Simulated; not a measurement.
Task: a rigid scan of one bond angle of GeH4O3, SMILES [OH][GeH]([OH])[OH], with the program, Python API. Give the script and its output. Use (for the species named): Hartree-Fock, def2-SVP basis, multiplicity 1.

```xyz
8

O    -0.5233    1.2387   -1.3079
Ge    0.0030    0.2120   -0.0080
O     1.7070   -0.1495   -0.2718
O    -0.8593   -1.2965   -0.0233
H    -1.5124    1.4694   -1.1033
H    -0.1793    0.9422    1.3563
H     2.0251   -0.6829    0.5388
H    -0.5685   -1.7904    0.7634
```

`bend_geh4o3.py`
```python
# -*- coding: utf-8 -*-
"""Bending curve of GeH4O3."""

import dft as az
from ase import Atoms

atoms = Atoms(["O", "Ge", "O", "O", "H", "H", "H", "H"], positions=[
    [-0.5233, 1.2387, -1.3079],
    [0.003, 0.212, -0.008],
    [1.707, -0.1495, -0.2718],
    [-0.8593, -1.2965, -0.0233],
    [-1.5124, 1.4694, -1.1033],
    [-0.1793, 0.9422, 1.3563],
    [2.0251, -0.6829, 0.5388],
    [-0.5685, -1.7904, 0.7634],
])

# start the scan from a relaxed geometry
first = (
    az.Crystal.molecule_from_ase(atoms).calculation()
    .basis(gaussian="def2-SVP")
    .functional("HF")
    .relax(force_tolerance=0.02, max_steps=80)
)
atoms.positions = first.run(threads=1).report["positions_ang"]

rows = []
for angle in [85, 95, 105, 115, 125, 140, 160]:
    bent = atoms.copy()
    bent.set_angle(1, 3, 7, angle, indices=[7])
    base = (
        az.Crystal.molecule_from_ase(bent).calculation()
        .basis(gaussian="def2-SVP")
        .functional("HF")
    )
    rows.append((angle, base.run(threads=1).report["free_energy_ev"]))
floor = min(e for _, e in rows)
for angle, e in rows:
    print(f"angle Ge1-O3-H7 = {angle:3d} deg   {1000 * (e - floor):9.1f} meV")
```

```console
$ python bend_geh4o3.py
angle Ge1-O3-H7 =  85 deg       506.2 meV
angle Ge1-O3-H7 =  95 deg       206.2 meV
angle Ge1-O3-H7 = 105 deg        49.9 meV
angle Ge1-O3-H7 = 115 deg         0.0 meV
angle Ge1-O3-H7 = 125 deg        27.6 meV
angle Ge1-O3-H7 = 140 deg       157.8 meV
angle Ge1-O3-H7 = 160 deg       368.9 meV
```

The scan is rigid, and the energies are electronic, in a modest basis. The zero is the lowest point of the grid, which needn't be the minimum. Finished in 45 s on 1 thread of Arm Neoverse V1 (shared host), peak memory 0.26 GiB.

(A comment or docstring line of the script was reworded after the run, the code is as it ran; lines on the test bed's own set-up are left out of the output.)
